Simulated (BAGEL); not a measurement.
# SiNH4ClO (SMILES N[SiH](O)Cl): a chain of runs

We compute a series of 15 runs (PBE0/6-31G*, RI-MP2/6-31G*) of ClH4NOSi. 

Program for the calculation: BAGEL 1.2.2.

1 further run of the same task is left out (set aside as unsound or not needed).

**1. The molecule**

SiNH4ClO: 8 atoms, total charge 0, spin state singlet. As SMILES, `N[SiH](O)Cl`. One bond was lengthened or shortened from a relaxed shape.

Bond lengths: N1–Si2 1.700 Å, Si2–O3 1.631 Å, Si2–Cl4 1.749 Å, N1–H5 1.006 Å, N1–H6 1.007 Å, Si2–H7 1.474 Å, O3–H8 0.960 Å. Angles: N1–Si2–O3 111.2°, N1–Si2–Cl4 104.5°, O3–Si2–Cl4 112.6°, N1–Si2–H7 117.4°, O3–Si2–H7 103.8°, Cl4–Si2–H7 107.5°, Si2–N1–H5 120.7°, Si2–N1–H6 121.4°, Si2–O3–H8 116.7°, H5–N1–H6 112.4°.

**2. A single-point energy at PBE0/6-31G(d) (density fitting with svp-jkfit, spherical functions) (run 1)**

The input, job.json:

```json
{ "bagel": [

{
  "title": "molecule",
  "basis": "6-31gs.json",
  "df_basis": "svp-jkfit",
  "angstrom": false,
  "geometry": [
    { "atom": "N", "xyz": [    -1.51649577,     1.27233370,    -0.95759982 ] },
    { "atom": "Si", "xyz": [     0.89139326,    -0.82866380,    -0.62935439 ] },
    { "atom": "O", "xyz": [     0.94222689,    -2.02882886,     2.20939220 ] },
    { "atom": "Cl", "xyz": [     0.32711159,    -3.10217441,    -2.96101186 ] },
    { "atom": "H", "xyz": [    -2.39975376,     1.48473892,    -2.62755079 ] },
    { "atom": "H", "xyz": [    -1.62439913,     2.83475926,     0.12332353 ] },
    { "atom": "H", "xyz": [     3.48466442,     0.12262433,    -0.99463845 ] },
    { "atom": "H", "xyz": [    -0.62775757,    -2.67114677,     2.85152113 ] }
  ]
},

{
  "title": "ks",
  "xc_func": "pbe0"
},

{
  "title": "print",
  "file": "orbitals.molden",
  "orbitals": true
}

]}
```

The basis set 6-31G* is read from a file made from the Basis Set Exchange's data (not shown).

Command:

```console
BAGEL_NUM_THREADS=1 BAGEL job.json > job.out
```

What it wrote:

```text
* using 1 threads per process

  ===============================================================
  ===============================================================

  *** Geometry ***

  { "atom" : "N", "xyz" : [     -1.516496,      1.272334,     -0.957600 ] },
  { "atom" : "Si", "xyz" : [      0.891393,     -0.828664,     -0.629354 ] },
  { "atom" : "O", "xyz" : [      0.942227,     -2.028829,      2.209392 ] },
[... 4 lines of this table left out ...]
  { "atom" : "H", "xyz" : [     -0.627758,     -2.671147,      2.851521 ] },

  Number of auxiliary basis functions:      482

  Since a DF basis is specified, we compute 2- and 3-index integrals:
    o Being stored without compression. Storage requirement is 0.020 GB

  Number of basis functions:       72
  Number of electrons      :       50

    * METHOD: MOLECULE                             0.25

  *** Kohn-Sham DFT ***

    * Removing 15291 points whose weight is below 1.00e-10
    * Grid points: 103957

  === Nuclear Repulsion ===
   244.5855341077

       - DIIS with orbital gradients will be used.

  === KS iteration (pbe0 / 6-31gs.json) ===
      0       -847.19241045          0.15441434           0.35
      1       -822.03588230          0.17611420           0.33
      2       -836.28698693          0.13788014           0.33
[... 13 lines of this table left out ...]
     16       -881.67721616          0.00000001           0.33
    * SCF iteration converged.

    * Permanent dipole moment:
           (    0.798642,    -0.434622,     0.107444) a.u.

    * METHOD: KS                                   6.19

    * METHOD: PRINT                                0.01

  ===============================================================
```

Run time: 6.6 s. Hardware: 1 thread of Arm Neoverse V1, shared host; peak memory 0.39 GiB.

**3. Bond 4-2 at 2.058 A: a single-point energy at RI-MP2/6-31G(d) (density fitting with svp-jkfit, spherical functions) (run 2)**

The input, calc.json:

```json
{ "bagel" : [

{
  "title" : "molecule",
  "basis" : "6-31gs.json",
  "df_basis" : "svp-jkfit",
  "angstrom" : "false",
  "geometry" : [
    { "atom" : "N", "xyz" : [    -1.41693177,     1.67348098,    -0.54619321 ] },
    { "atom" : "Si", "xyz" : [     0.99095726,    -0.42751652,    -0.21794778 ] },
    { "atom" : "O", "xyz" : [     1.04179089,    -1.62768158,     2.62079880 ] },
    { "atom" : "Cl", "xyz" : [     0.32711159,    -3.10217441,    -2.96101186 ] },
    { "atom" : "H", "xyz" : [    -2.30018976,     1.88588620,    -2.21614419 ] },
    { "atom" : "H", "xyz" : [    -1.52483513,     3.23590654,     0.53473013 ] },
    { "atom" : "H", "xyz" : [     3.58422842,     0.52377161,    -0.58323184 ] },
    { "atom" : "H", "xyz" : [    -0.52819357,    -2.26999949,     3.26292774 ] }
  ]
},

{
  "title" : "hf"
},

{
  "title" : "mp2",
  "ncore" : 12
}

]}
```

The basis set 6-31G* is read from a file made from the Basis Set Exchange's data (not shown).

Command:

```console
BAGEL_NUM_THREADS=1 BAGEL calc.json > calc.out
```

What it wrote:

```text
* using 1 threads per process

  ===============================================================
  ===============================================================

  *** Geometry ***

  { "atom" : "N", "xyz" : [     -1.416932,      1.673481,     -0.546193 ] },
  { "atom" : "Si", "xyz" : [      0.990957,     -0.427517,     -0.217948 ] },
  { "atom" : "O", "xyz" : [      1.041791,     -1.627682,      2.620799 ] },
[... 4 lines of this table left out ...]
  { "atom" : "H", "xyz" : [     -0.528194,     -2.269999,      3.262928 ] },

[... 23 lines left out ...]
    * SCF iteration converged.
[... 1 line left out ...]
    * Permanent dipole moment:
[... 2 lines left out ...]
    * METHOD: HF                                   1.09

  *** RHF ***

  === Nuclear Repulsion ===
   228.7611897910

      * DIIS with orbital gradients will be used.

  === RHF iteration (6-31gs.json) ===
      0       -880.16198378          0.00000000           0.07
    * SCF iteration converged.

    * Permanent dipole moment:
           (    0.695539,    -0.927687,    -0.303898) a.u.

  === DF-MP2 calculation ===

    * freezing 12 orbitals
    * 3-index integral transformation done
    * assembly done

      MP2 correlation energy:   -0.5454275267      0.03

      MP2 total energy:       -880.7074113104

    * METHOD: MP2                                  0.19

  ===============================================================
```

Wall time 1.6 s (1 thread of Arm Neoverse V1, shared host); peak memory 0.15 GiB.

Runs 3 to 13 aren't shown in full; the table further down has their settings and results.

**4. Bond 4-2 at 5.761 A: the energy at RI-MP2/6-31G(d) (density fitting with svp-jkfit, spherical functions) (run 14)**

The input, input.json:

```json
{ "bagel" : [

{
  "title" : "molecule",
  "basis" : "6-31gs.json",
  "df_basis" : "svp-jkfit",
  "angstrom" : false,
  "geometry" : [
    { "atom" : "N", "xyz" : [    -0.22197101,     6.48801938,     4.39148163 ] },
    { "atom" : "Si", "xyz" : [     2.18591802,     4.38702188,     4.71972706 ] },
    { "atom" : "O", "xyz" : [     2.23675165,     3.18685681,     7.55847364 ] },
    { "atom" : "Cl", "xyz" : [     0.32711159,    -3.10217441,    -2.96101186 ] },
    { "atom" : "H", "xyz" : [    -1.10522900,     6.70042460,     2.72153065 ] },
    { "atom" : "H", "xyz" : [    -0.32987437,     8.05044494,     5.47240497 ] },
    { "atom" : "H", "xyz" : [     4.77918918,     5.33831001,     4.35444300 ] },
    { "atom" : "H", "xyz" : [     0.66676719,     2.54453890,     8.20060258 ] }
  ]
},

{ "title" : "hf" },

{ "title" : "mp2", "ncore" : 12 }

]}
```

The basis set 6-31G* is read from a file made from the Basis Set Exchange's data (not shown).

Command:

```console
BAGEL_NUM_THREADS=1 BAGEL input.json > input.out
```

What it wrote:

```text
* using 1 threads per process

  ===============================================================
  ===============================================================

  *** Geometry ***

  { "atom" : "N", "xyz" : [     -0.221971,      6.488019,      4.391482 ] },
  { "atom" : "Si", "xyz" : [      2.185918,      4.387022,      4.719727 ] },
  { "atom" : "O", "xyz" : [      2.236752,      3.186857,      7.558474 ] },
[... 4 lines of this table left out ...]
  { "atom" : "H", "xyz" : [      0.666767,      2.544539,      8.200603 ] },

[... 23 lines left out ...]
    * SCF iteration converged.
[... 1 line left out ...]
    * Permanent dipole moment:
[... 2 lines left out ...]
    * METHOD: HF                                   2.00

  *** RHF ***

  === Nuclear Repulsion ===
   160.0860285043

      * DIIS with orbital gradients will be used.

  === RHF iteration (6-31gs.json) ===
      0       -879.91873322          0.00000000           0.07
    * SCF iteration converged.

    * Permanent dipole moment:
           (   -0.554063,    -6.359967,    -5.818288) a.u.

  === DF-MP2 calculation ===

    * freezing 12 orbitals
    * 3-index integral transformation done
    * assembly done

      MP2 correlation energy:   -0.5568709603      0.04

      MP2 total energy:       -880.4756041767

    * METHOD: MP2                                  0.20

  ===============================================================
```

Run time: 2.6 s. Hardware: 1 thread of Arm Neoverse V1, shared host; peak memory 0.15 GiB.

**5. Bond 4-2 at 5.761 A: the energy at PBE0/6-31G(d) (density fitting with svp-jkfit, spherical functions) (run 15)**

The input, dft.json:

```json
{ "bagel" : [

{
  "title" : "molecule",
  "basis" : "6-31gs.json",
  "df_basis" : "svp-jkfit",
  "angstrom" : false,
  "geometry" : [
    { "atom" : "N", "xyz" : [ -0.22197101,  6.48801938,  4.39148163 ] },
    { "atom" : "Si", "xyz" : [  2.18591802,  4.38702188,  4.71972706 ] },
    { "atom" : "O", "xyz" : [  2.23675165,  3.18685681,  7.55847364 ] },
    { "atom" : "Cl", "xyz" : [  0.32711159, -3.10217441, -2.96101186 ] },
    { "atom" : "H", "xyz" : [ -1.10522900,  6.70042460,  2.72153065 ] },
    { "atom" : "H", "xyz" : [ -0.32987437,  8.05044494,  5.47240497 ] },
    { "atom" : "H", "xyz" : [  4.77918918,  5.33831001,  4.35444300 ] },
    { "atom" : "H", "xyz" : [  0.66676719,  2.54453890,  8.20060258 ] }
  ]
},
{
  "title" : "ks",
  "xc_func" : "pbe0"
},
{
  "title" : "print",
  "file" : "orbitals.molden",
  "orbitals" : true
}

]}
```

The basis set 6-31G* is read from a file made from the Basis Set Exchange's data (not shown).

Command:

```console
BAGEL_NUM_THREADS=1 BAGEL dft.json > dft.out
```

What it wrote:

```text
* using 1 threads per process

  ===============================================================
  ===============================================================

  *** Geometry ***

  { "atom" : "N", "xyz" : [     -0.221971,      6.488019,      4.391482 ] },
  { "atom" : "Si", "xyz" : [      2.185918,      4.387022,      4.719727 ] },
  { "atom" : "O", "xyz" : [      2.236752,      3.186857,      7.558474 ] },
[... 4 lines of this table left out ...]
  { "atom" : "H", "xyz" : [      0.666767,      2.544539,      8.200603 ] },

  Number of auxiliary basis functions:      482

  Since a DF basis is specified, we compute 2- and 3-index integrals:
    o Being stored without compression. Storage requirement is 0.020 GB

  Number of basis functions:       72
  Number of electrons      :       50

    * METHOD: MOLECULE                             0.25

  *** Kohn-Sham DFT ***

    * Removing 12385 points whose weight is below 1.00e-10
    * Grid points: 106863

  === Nuclear Repulsion ===
   160.0860285043

       - DIIS with orbital gradients will be used.

  === KS iteration (pbe0 / 6-31gs.json) ===
      0       -861.33352740          0.12012471           0.39
      1       -852.31914541          0.12066823           0.36
      2       -821.87464983          0.09814242           0.36
[... 65 lines of this table left out ...]
     68       -881.53154802          0.00000001           0.38
    * SCF iteration converged.

    * Permanent dipole moment:
           (   -0.004008,    -4.012838,    -3.549560) a.u.

    * METHOD: KS                                  25.71

    * METHOD: PRINT                                0.01

  ===============================================================
```

Run time: 26 s. Hardware: 1 thread of Arm Neoverse V1, shared host; peak memory 0.4 GiB.

**6. All runs side by side**

| run | level | frozen core orbitals | partner | energy (Eh) | dipole moment (D) | HOMO energy (eV) | LUMO energy (eV) | wall time |
| --- | --- | --- | --- | --- | --- | --- | --- | --- |
| 1 | PBE0/6-31G* (density fitting with svp-jkfit, spherical functions) | – | bond 4-2 at 1.749 A | -881.677216 | 2.33 | -7.44 | 1.87 | 6.6 s |
| 2 | RI-MP2/6-31G* (density fitting with svp-jkfit, spherical functions) | 12 | bond 4-2 at 2.058 A | -880.707411 | – | – | – | 1.6 s |
| 3 | PBE0/6-31G* (density fitting with svp-jkfit, spherical functions) | – | bond 4-2 at 2.058 A | -881.734008 | 2.98 | -7.79 | 1.49 | 6.9 s |
| 4 | RI-MP2/6-31G* (density fitting with svp-jkfit, spherical functions) | 12 | bond 4-2 at 2.366 A | -880.686508 | – | – | – | 1.7 s |
| 5 | PBE0/6-31G* (density fitting with svp-jkfit, spherical functions) | – | bond 4-2 at 2.366 A | -881.715058 | 4.17 | -8.09 | -0.14 | 8.1 s |
| 6 | RI-MP2/6-31G* (density fitting with svp-jkfit, spherical functions) | 12 | bond 4-2 at 2.778 A | -880.637943 | – | – | – | 1.9 s |
| 7 | PBE0/6-31G* (density fitting with svp-jkfit, spherical functions) | – | bond 4-2 at 2.778 A | -881.668854 | 5.91 | -7.58 | -2.07 | 8.7 s |
| 8 | RI-MP2/6-31G* (density fitting with svp-jkfit, spherical functions) | 12 | bond 4-2 at 3.292 A | -880.585421 | – | – | – | 2 s |
| 9 | PBE0/6-31G* (density fitting with svp-jkfit, spherical functions) | – | bond 4-2 at 3.292 A | -881.619177 | 7.92 | -6.90 | -3.47 | 9.3 s |
| 10 | RI-MP2/6-31G* (density fitting with svp-jkfit, spherical functions) | 12 | bond 4-2 at 3.910 A | -880.539210 | – | – | – | 2.1 s |
| 11 | PBE0/6-31G* (density fitting with svp-jkfit, spherical functions) | – | bond 4-2 at 3.910 A | -881.578595 | 9.87 | -6.43 | -4.36 | 9.6 s |
| 12 | RI-MP2/6-31G* (density fitting with svp-jkfit, spherical functions) | 12 | bond 4-2 at 4.733 A | -880.499389 | – | – | – | 2.1 s |
| 13 | PBE0/6-31G* (density fitting with svp-jkfit, spherical functions) | – | bond 4-2 at 4.733 A | -881.548317 | 11.78 | -6.18 | -4.92 | 13 s |
| 14 | RI-MP2/6-31G* (density fitting with svp-jkfit, spherical functions) | 12 | bond 4-2 at 5.761 A | -880.475604 | – | – | – | 2.6 s |
| 15 | PBE0/6-31G* (density fitting with svp-jkfit, spherical functions) | – | bond 4-2 at 5.761 A | -881.531548 | 13.62 | -5.98 | -5.19 | 26 s |

**7. Outcome**

```
                                  quantity          value
 bond 4-2 at 5.761 A, run 15: total energy  -881.53155 Eh
bond 4-2 at 5.761 A, run 15: dipole moment        13.62 D
  bond 4-2 at 5.761 A, run 15: HOMO energy       -5.98 eV
  bond 4-2 at 5.761 A, run 15: LUMO energy       -5.19 eV
bond 4-2 at 5.761 A, run 15: HOMO–LUMO gap        0.79 eV
```

**Reading.** In runs 10, 11, 12, 13, 14, 15 a closed-shell determinant meets a far-stretched bond, which it describes badly. All runs together took 1.7 min, the longest 26 s.
